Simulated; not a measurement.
# Sn3As2: a trial structure relaxed, part 2 of 2

Where does Sn3As2 go from the start given, Ga3Ni2 type (P-3m1, No. 164)?

DFT PBE, scalar-relativistic, plane waves, PAW. The steps go on from the part before.

## 4. The relaxation

input.yaml reads:

```yaml
crystal:
  lattice:
    - [5.0076496662, 0.0, 0.0]
    - [-2.5038248331, 4.3367518242, 0.0]
    - [0.0, 0.0, 6.2843739918]
  atoms:
    - { symbol: Sn, position: [0.0, 0.0, 0.0] }
    - { symbol: Sn, position: [0.3333333333, 0.6666666667, 0.6840809846] }
    - { symbol: Sn, position: [0.6666666667, 0.3333333333, 0.3159190154] }
    - { symbol: As, position: [0.3333333333, 0.6666666667, 0.224036535] }
    - { symbol: As, position: [0.6666666667, 0.3333333333, 0.775963465] }
basis:
  ecutwfc: 420
kpoints:
  mp_grid: { grid: [12, 12, 6] }
hamiltonian:
  xc: pbe
scf:
  occupations: { method: gaussian, width: 0.1 }
output:
  forces: true
  stress: true
  eigenvalues: true
relax:
  adjacent_minimum: "off"
  f_tol: 0.01
  max_steps: 80
  cell: { stress_tol: 0.05 }
```

On the command line:

```sh
dft run input.yaml --threads 1 --pin off --max-ram 2560MiB --backend cpu --events-out ev --progress --plain --runs-dir out
```

Output, cut to the lines that bear on the results:

```text
Warning: RAYON_NUM_THREADS=1 ignored (pool sized by the plan → 1); use --threads N
[...]
Pseudopotentials: kind: paw
Pseudopotential: Sn, paw, valence charge 14, recommended cutoff 420 eV (normal), Sn.paw
Pseudopotential: As, paw, valence charge 15, recommended cutoff 420 eV (normal), As.paw
Functional definition: PBE
[...]
Crystal: 5 atoms, lattice volume = 136.477 Å³
Basis set: ecut = 420 eV, 2715 PW (Γ), exchange–correlation on 72×72×90 points (8 copies of the dense FFT grid, shifted against one another)
Bands: 44, of which v1, the nominal top of the filled ones, is band 36 counted from 1 (35 counted from 0)
Symmetry: 12 space group operations
Space group: P-3m1 (ITA 164), of the structure as read, at distance tolerance 5.1e-5 Å
k-points: 100 of 864
[...]
SCF iter   1: F=—  HF=-27784.610893 eV  |F-HF|=—  |Δ(HF+E_count)|=         —  Δρ=1.60e-3  dr2=6.34e-3  ethr=1.77e-3  ⟨swp⟩=8.0  Hψ=17981  notcnv=0
[...]
        0.000000       0.004896      -0.000000
        0.000000      -0.000000      -0.032524
  P = ⅓ Tr σ = -0.0076 GPa (-0.076 kbar)
--- Band table (eV; the first three rows and the last of 100) ---
[...]
--- Relaxed structure (3 steps of the walk, 3 accepted, 1 SCFs on fresh bases) ---
  F+E_penalty+E_count = -27784.61142219 eV   max|allowed force component| = 3.699e-3 eV/Å   (the final SCF, on the basis selected at the relaxed cell)
  cell:  # Å, volume = 136.5092 Å³
    - [4.998849498393241, 0.0, 0.0]
    - [-2.4994247491966206, 4.329130655303644, -3.4608034195181165e-33]
    - [0.0, -5.015039799841362e-33, 6.3079902797290135]
  atoms:
    - { symbol: Sn, position: [1.2434660923421204e-34, 2.486932184684241e-34, -1.1041503756716677e-19] }
    - { symbol: Sn, position: [0.33333333333333337, 0.6666666666666667, 0.6875668329664282] }
    - { symbol: Sn, position: [0.6666666666666667, 0.33333333333333337, 0.31243316703357166] }
    - { symbol: As, position: [0.33333333333333337, 0.6666666666666667, 0.22616803437769117] }
    - { symbol: As, position: [0.6666666666666667, 0.33333333333333337, 0.7738319656223087] }
```

Wall time 4.9 min (1 thread of Intel Xeon at 2.50GHz (Skylake/Cascade Lake), shared host); peak memory 0.72 GiB.

The steps of the relaxation:

```csv
step,E - E(step 1) (eV/cell),largest force component (eV/Å),pressure (GPa),volume (Å³)
1,0.0000,0.0675,-0.04,136.48
2,-0.0024,0.0272,-0.01,136.61
3,-0.0027,0.0037,-0.01,136.51
4,-0.0027,0.0037,-0.01,136.51
```

Step 1 is the start. Step 4 repeats the geometry before it on a plane-wave basis chosen anew for that cell, so its energy need not be comparable with the rows above.

|  | before | after | change |
| --- | --- | --- | --- |
| a (Å) | 5.008 | 4.999 | -0.2 % |
| b (Å) | 5.008 | 4.999 | -0.2 % |
| c (Å) | 6.284 | 6.308 | +0.4 % |
| volume (Å³/atom) | 27.30 | 27.30 | 0.0 % |
| shortest distance (Å) | 2.891 | 2.910 | +0.7 % |
| space group (0.01 Å) | P-3m1 | P-3m1 | same |

The run keeps the 12 symmetry operations of the start, so it could not have lowered the symmetry.

## 5. Results

What follows sums up all 2 parts. Changes of volume or cell count from the first structure of part 1.

Formation energies count from the elements, computed with the same settings in runs not shown here.

```
                          quantity                                                                       value
                              cell  a = 4.999 Å, b = 4.999 Å, c = 6.308 Å, α = 90.00°, β = 90.00°, γ = 120.00°
                       space group                                                             P-3m1 (No. 164)
                            volume                                                               27.30 Å³/atom
                   gap on the mesh                                                                none (metal)
formation energy from the elements                                                              +0.061 eV/atom
```

What this shows: The space group stayed P-3m1, and from the first guess the volume went from 22.81 to 27.30 Å³/atom. The formation energy of +0.06 eV/atom is positive, so the elements lie lower than this structure; another structure of the compound can lie lower.
